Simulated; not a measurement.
# Ti2NO: further runs on a relaxed guess, part 2 of 2

The task, for Ti2NO: compute bands, density of states and charges, tighten the relaxation, compute its phonons and repeat the electronic structure at other levels of theory.

DFT PBE, scalar-relativistic, plane waves, PAW.

### Step 3. Tight relaxation for the response runs, on the response runs' mesh and smearing

File input.yaml:

```yaml
crystal:
  lattice:
    - [3.0143090632, 0.0, 0.0]
    - [0.0, 3.0143090632, 0.0]
    - [0.0, 0.0, 4.2622264826]
  atoms:
    - { symbol: Ti, position: [0.0, 0.0, 0.0] }
    - { symbol: Ti, position: [0.5, 0.5, 0.5] }
    - { symbol: "N", position: [0.5, 0.5, 0.0] }
    - { symbol: O, position: [0.0, 0.0, 0.5] }
basis:
  ecutwfc: 420
kpoints:
  mp_grid: { grid: [16, 16, 12] }
hamiltonian:
  xc: pbe
scf:
  occupations: { method: fermi_dirac, width: 0.15 }
output:
  forces: true
  stress: true
  eigenvalues: true
relax:
  adjacent_minimum: "off"
  f_tol: 0.001
  max_steps: 60
  cell: { stress_tol: 0.01 }
```

Launch:

```bash
$ dft run input.yaml --threads 1 --pin off --max-ram 2560MiB --backend cpu --events-out ev --progress --plain --runs-dir out
```

Output (excerpt; [...] marks lines left out):

```text
Warning: RAYON_NUM_THREADS=1 ignored (pool sized by the plan → 1); use --threads N
band count auto-derived: 23 (N_el = 35.0; filled up to band 18; 22 by the electrons, moments and atoms)
[...]
Pseudopotentials: kind: paw
Pseudopotential: Ti, paw, valence charge 12, recommended cutoff 420 eV (normal), Ti.paw
Pseudopotential: N, paw, valence charge 5, recommended cutoff 420 eV (normal), N.paw
Pseudopotential: O, paw, valence charge 6, recommended cutoff 420 eV (normal), O.paw
Functional definition: PBE
[...]
Crystal: 4 atoms, lattice volume = 38.727 Å³
Basis set: ecut = 420 eV, 727 PW (Γ), exchange–correlation on 48×48×60 points (8 copies of the dense FFT grid, shifted against one another)
Bands: 23, of which v1, the nominal top of the filled ones, is band 18 counted from 1 (17 counted from 0)
Symmetry: 16 space group operations
[...]
--- Stress (GPa, compression-positive) ---
        0.000582      -0.000000      -0.000000
       -0.000000       0.000582      -0.000000
       -0.000000      -0.000000      -0.000524
  P = ⅓ Tr σ = 0.0002 GPa (0.002 kbar)
--- Band table (eV; the first three rows and the last of 315) ---
[... band rows left out ...]
[...]
--- Relaxed structure (4 steps of the walk, 4 accepted, 2 SCFs on fresh bases) ---
  F+E_penalty+E_count = -5956.47327141 eV   max|allowed force component| = 2.268e-30 eV/Å   (the final SCF, on the basis selected at the relaxed cell)
  cell:  # Å, volume = 38.7975 Å³
    - [3.016177582546213, -1.675679465741484e-34, 2.6596384480248833e-33]
    - [-1.568435979934029e-34, 3.016177582546213, -1.8231392587267344e-34]
    - [3.2754684205765326e-33, -2.5779149606389376e-34, 4.264711284704929]
  atoms:
    - { symbol: Ti, position: [3.814103173552413e-37, -7.739317731991364e-36, -1.064562902205555e-36] }
    - { symbol: Ti, position: [0.5, 0.5, 0.5] }
    - { symbol: N, position: [0.5, 0.5, 1.4286103195401475e-36] }
    - { symbol: O, position: [2.1471277350914518e-36, -7.736027348232738e-36, 0.5] }
```

Wall time 1.9 min (1 thread of Intel Xeon Platinum 8375C at 2.90GHz (Ice Lake), shared host); peak memory 0.56 GiB.

Step by step:

```
step  E - E(step 1) (eV/cell)  largest force component (eV/Å)  pressure (GPa)  volume (Å³)
   1                   0.0000                          0.0000            0.45        38.73
   2                   0.0001                          0.0000            0.11        38.78
   3                   0.0001                          0.0000            0.00        38.80
   4                  -0.0001                          0.0000            0.01        38.80
   5                  -0.0001                          0.0000            0.00        38.80
   6                  -0.0001                          0.0000            0.00        38.80
```

Step 1 is the start. Steps 4, 6 each repeat the geometry before them on a plane-wave basis chosen anew, so the energy can jump there without any move.

|  | before | after | change |
| --- | --- | --- | --- |
| a (Å) | 3.014 | 3.016 | +0.1 % |
| b (Å) | 3.014 | 3.016 | +0.1 % |
| c (Å) | 4.262 | 4.265 | +0.1 % |
| volume (Å³/atom) | 9.68 | 9.70 | +0.2 % |
| shortest distance (Å) | 2.131 | 2.132 | +0.1 % |
| space group (0.01 Å) | P4/mmm | P4/mmm | same |

The run keeps the 16 symmetry operations of the start, so it could not have lowered the symmetry.

### Step 4. Linear response at Γ

File input.yaml:

```yaml
crystal:
  lattice:
    - [3.0161775825, 0.0, 0.0]
    - [0.0, 3.0161775825, 0.0]
    - [0.0, 0.0, 4.2647112847]
  atoms:
    - { symbol: Ti, position: [0.0, 0.0, 0.0] }
    - { symbol: Ti, position: [0.5, 0.5, 0.5] }
    - { symbol: "N", position: [0.5, 0.5, 0.0] }
    - { symbol: O, position: [0.0, 0.0, 0.5] }
basis:
  ecutwfc: 420
kpoints:
  mp_grid: { grid: [16, 16, 12] }
hamiltonian:
  xc: pbe
scf:
  occupations: { method: fermi_dirac, width: 0.15 }
output:
  eigenvalues: true
phonons:
  method: dfpt
  eigenvectors: true
```

Launch:

```bash
$ dft run input.yaml --threads 1 --pin off --max-ram 2560MiB --backend cpu --events-out ev --progress --plain --runs-dir out
```

Output:

```text
Warning: RAYON_NUM_THREADS=1 ignored (pool sized by the plan → 1); use --threads N
band count auto-derived: 23 (N_el = 35.0; filled up to band 18; 22 by the electrons, moments and atoms)
zone centre: on kpoints.mp_grid the ground state, and the responses unless they are solved on pairs of k-points, stand on 567 of the mesh's 3072 k-points, reduced under 8 symmetry operations, with k and −k counted as one. Each operation leaves every solved displacement unchanged or reverses it
[... 10 set-up lines as earlier in the session ...]
Crystal: 4 atoms, lattice volume = 38.797 Å³
Basis set: ecut = 420 eV, 727 PW (Γ), exchange–correlation on 48×48×60 points (8 copies of the dense FFT grid, shifted against one another)
Bands: 23, of which v1, the nominal top of the filled ones, is band 18 counted from 1 (17 counted from 0)
[... 1 set-up line as earlier in the session ...]
k-points: 567 of 3072 (irreducible under 8 space group operations)
[... 10 set-up lines as earlier in the session ...]
SCF iter   1: F=—  HF=-5956.476586 eV  |F-HF|=—  |Δ(HF+E_count)|=         —  Δρ=5.81e-3  dr2=1.29e-2  ethr=1.77e-3  ⟨swp⟩=4.8  Hψ=112213  notcnv=0
automatic band count: the SCF goes on with 28 bands, as 23 were too few: they end inside the smearing window of the response
preconditioner: auto → Kerker (q_TF=auto, 2.682 Å⁻¹)  [metal: Δε(μ)=0.003 eV  Ē_g=11.252 eV  σ=0.150 eV  W_gap=0.00  n_scr=14 (ndim 8)  ℏωp=26.0 eV  f_vac=0.000  D(μ)=2.22/eV (n_scr^D=20)]
SCF iter   2: F=—  HF=-5956.474214 eV  |F-HF|=—  |Δ(HF+E_count)|=   2.37e-3  Δρ=2.94e-3  dr2=4.33e-3  ethr=3.69e-5  ⟨swp⟩=1.0  Hψ=20412  notcnv=0
SCF iter   3: F=—  HF=-5956.473373 eV  |F-HF|=—  |Δ(HF+E_count)|=   8.40e-4  Δρ=6.31e-4  dr2=3.39e-4  ethr=1.24e-5  ⟨swp⟩=1.2  Hψ=15996  notcnv=0
SCF iter   4: F=—  HF=-5956.473274 eV  |F-HF|=—  |Δ(HF+E_count)|=   9.94e-5  Δρ=1.39e-4  dr2=1.16e-5  ethr=9.68e-7  ⟨swp⟩=1.8  Hψ=17256  notcnv=0
SCF iter   5: F=—  HF=-5956.473270 eV  |F-HF|=—  |Δ(HF+E_count)|=   3.68e-6  Δρ=3.11e-5  dr2=4.05e-7  ethr=3.32e-8  ⟨swp⟩=2.5  Hψ=25359  notcnv=0
SCF iter   6: F=—  HF=-5956.473272 eV  |F-HF|=—  |Δ(HF+E_count)|=   1.49e-6  Δρ=7.85e-6  dr2=1.62e-8  ethr=1.16e-9  ⟨swp⟩=2.7  Hψ=26317  notcnv=0
SCF iter   7: F=—  HF=-5956.473272 eV  |F-HF|=—  |Δ(HF+E_count)|=  7.03e-10  Δρ=1.86e-6  dr2=1.21e-9  ethr=4.62e-11  ⟨swp⟩=2.0  Hψ=25652  notcnv=0
SCF iter   8: F=—  HF=-5956.473272 eV  |F-HF|=—  |Δ(HF+E_count)|=  1.06e-10  Δρ=4.41e-7  dr2=9.56e-11  ethr=3.46e-12  ⟨swp⟩=2.0  Hψ=24151  notcnv=0
SCF iter   9: F=-5956.473272 eV  HF=-5956.473272 eV  |F-HF|=2.73e-12  |Δ(HF+E_count)|=  1.27e-11  Δρ=1.03e-7  dr2=5.29e-12  ethr=1.00e-12  ⟨swp⟩=5.0  Hψ=51611  notcnv=0
SCF 1 converged in 9 iterations: F = -5956.473272 eV  dr2 = 5.29e-12
DFPT response loops at Γ: preconditioner auto → Kerker (q_TF=auto, 2.682 Å⁻¹) (partly filled bands, converged f_vac=0.000); β = 1.00, the filter's whole step (`scf.mixing.beta` (0.50) is not read by the response loops under this deck's `scf.mixing.preconditioner`; to damp them name `kerker` or `kerker_dos`, under which they read `scf.mixing.beta`, and type it under 1.00, their step now; both keys bind the ground state too); Broyden in place of MSR1
the response loops of the zone centre start from zero, take more passes and end by a threshold: the memory limit or budget leaves too little room for the subspace of the ground state's own states beside the solves, or none could be made (phonons.method)
```

It took 3 min on 1 thread of Intel Xeon Platinum 8375C at 2.90GHz (Ice Lake), shared host.

Time ran out before the run ended; nothing from it is used below.

### Step 5. Level of theory: PBEsol

File input.yaml:

```yaml
crystal:
  lattice:
    - [3.0143090632, 0.0, 0.0]
    - [0.0, 3.0143090632, 0.0]
    - [0.0, 0.0, 4.2622264826]
  atoms:
    - { symbol: Ti, position: [0.0, 0.0, 0.0] }
    - { symbol: Ti, position: [0.5, 0.5, 0.5] }
    - { symbol: "N", position: [0.5, 0.5, 0.0] }
    - { symbol: O, position: [0.0, 0.0, 0.5] }
basis:
  ecutwfc: 420
kpoints:
  mp_grid: { grid: [16, 16, 12] }
  band_path:
    path:
      - [[0.0, 0.0, 0.0], [0.0, 0.5, 0.0], [0.5, 0.5, 0.0], [0.0, 0.0, 0.0], [0.0, 0.0, 0.5], [0.0, 0.5, 0.5], [0.5, 0.5, 0.5], [0.0, 0.0, 0.5]]
      - [[0.0, 0.5, 0.0], [0.0, 0.5, 0.5]]
      - [[0.5, 0.5, 0.0], [0.5, 0.5, 0.5]]
    npoints: 14
hamiltonian:
  xc: pbesol
scf:
  occupations: { method: gaussian, width: 0.1 }
  n_extra_bands: 10
output:
  forces: true
  stress: true
  eigenvalues: true
  populations: true
  dos: { projected: true, de: 0.02, nscf_kmesh: { grid: [20, 20, 15] } }
  bader: true
  write_density: true
  write_potential: true
  elf: true
  volumetric_format: npy
```

Launch:

```bash
$ dft run input.yaml --threads 1 --pin off --max-ram 2560MiB --backend cpu --events-out ev --progress --plain --runs-dir out
```

Output:

```text
Warning: RAYON_NUM_THREADS=1 ignored (pool sized by the plan → 1); use --threads N
scf.n_extra_bands = 10 over 18 filled bands (N_el = 35.0): the run solves 28 bands
[... 5 set-up lines as earlier in the session ...]
Functional definition: PBEsol
  exchange = pbesol_x
  correlation = pbesol_c
Crystal: 4 atoms, lattice volume = 38.727 Å³
Basis set: ecut = 420 eV, 727 PW (Γ), exchange–correlation on 48×48×60 points (8 copies of the dense FFT grid, shifted against one another)
Bands: 28, of which v1, the nominal top of the filled ones, is band 18 counted from 1 (17 counted from 0)
[... 2 set-up lines as earlier in the session ...]
k-points: 315 of 3072
[... 4 set-up lines as earlier in the session ...]
PAW frozen core: Ti, regenerated for the run's functional, and the local potential with it (the file was generated under x = pbe(κ = 0.804, μ = 0.2195149727645171), c = pbe(β = 0.06672455060314922))
PAW frozen core: N, regenerated for the run's functional, and the local potential with it (the file was generated under x = pbe(κ = 0.804, μ = 0.2195149727645171), c = pbe(β = 0.06672455060314922))
PAW frozen core: O, regenerated for the run's functional, and the local potential with it (the file was generated under x = pbe(κ = 0.804, μ = 0.2195149727645171), c = pbe(β = 0.06672455060314922))
[... 5 set-up lines as earlier in the session ...]
Functional: x = pbesol(κ = 0.804, μ = 0.12345679012345678), c = pbesol(β = 0.046)
SCF iter   1: F=—  HF=-5893.395954 eV  |F-HF|=—  |Δ(HF+E_count)|=         —  Δρ=1.66e-2  dr2=8.68e-2  ethr=1.77e-3  ⟨swp⟩=4.8  Hψ=32734  notcnv=0
preconditioner: auto → Kerker (q_TF=auto, 2.683 Å⁻¹)  [metal: Δε(μ)=0.006 eV  Ē_g=11.215 eV  σ=0.100 eV  W_gap=0.04  n_scr=14 (ndim 8)  ℏωp=26.0 eV  f_vac=0.000  D(μ)=2.30/eV (n_scr^D=20)]
SCF iter   2: F=—  HF=-5893.376424 eV  |F-HF|=—  |Δ(HF+E_count)|=   1.95e-2  Δρ=7.06e-3  dr2=1.93e-2  ethr=2.48e-4  ⟨swp⟩=2.0  Hψ=13830  notcnv=0  defer=493
SCF iter   3: F=—  HF=-5893.371873 eV  |F-HF|=—  |Δ(HF+E_count)|=   4.55e-3  Δρ=1.39e-3  dr2=8.92e-4  ethr=5.50e-5  ⟨swp⟩=2.1  Hψ=9771  notcnv=0  defer=493
SCF iter   4: F=—  HF=-5893.371619 eV  |F-HF|=—  |Δ(HF+E_count)|=   2.55e-4  Δρ=2.73e-4  dr2=5.88e-5  ethr=2.55e-6  ⟨swp⟩=1.9  Hψ=9069  notcnv=0  defer=493
SCF iter   5: F=—  HF=-5893.371479 eV  |F-HF|=—  |Δ(HF+E_count)|=   1.40e-4  Δρ=7.93e-5  dr2=4.64e-6  ethr=1.68e-7  ⟨swp⟩=2.3  Hψ=10722  notcnv=0  defer=493
SCF iter   6: F=—  HF=-5893.371478 eV  |F-HF|=—  |Δ(HF+E_count)|=   9.77e-7  Δρ=1.67e-5  dr2=1.70e-7  ethr=1.33e-8  ⟨swp⟩=2.2  Hψ=10875  notcnv=0  defer=493
SCF iter   7: F=-5893.371478 eV  HF=-5893.371478 eV  |F-HF|=1.23e-9  |Δ(HF+E_count)|=   2.75e-8  Δρ=3.16e-6  dr2=3.37e-9  ethr=2.86e-10  ⟨swp⟩=10.2  Hψ=42875  notcnv=0
SCF 1 converged in 7 iterations: F = -5893.371478 eV  dr2 = 3.37e-9
NSCF: frozen V_eff on 129 k-points
NSCF: frozen V_eff on 528 k-points
```

Run time: 65 s. Hardware: 1 thread of Intel Xeon Platinum 8375C at 2.90GHz (Ice Lake), shared host.

The run hit its time limit, so its numbers aren't used.

### Step 6. Results

What follows sums up all 2 parts.

| quantity | value |
| --- | --- |
| gap | none (metal) |
| states at the Fermi level | 2.33 per eV per cell |
| Bader charges | Ti +1.62 to +1.68, N -1.83, O -1.46 e |

In words: Bands cross the Fermi level: a metal at this level of theory. Of the projected weight within 0.25 eV of the Fermi level, the largest part is Ti 3d (88 %). Bader charges reach 1.8 e, so charge transfer in this metal is strong. 
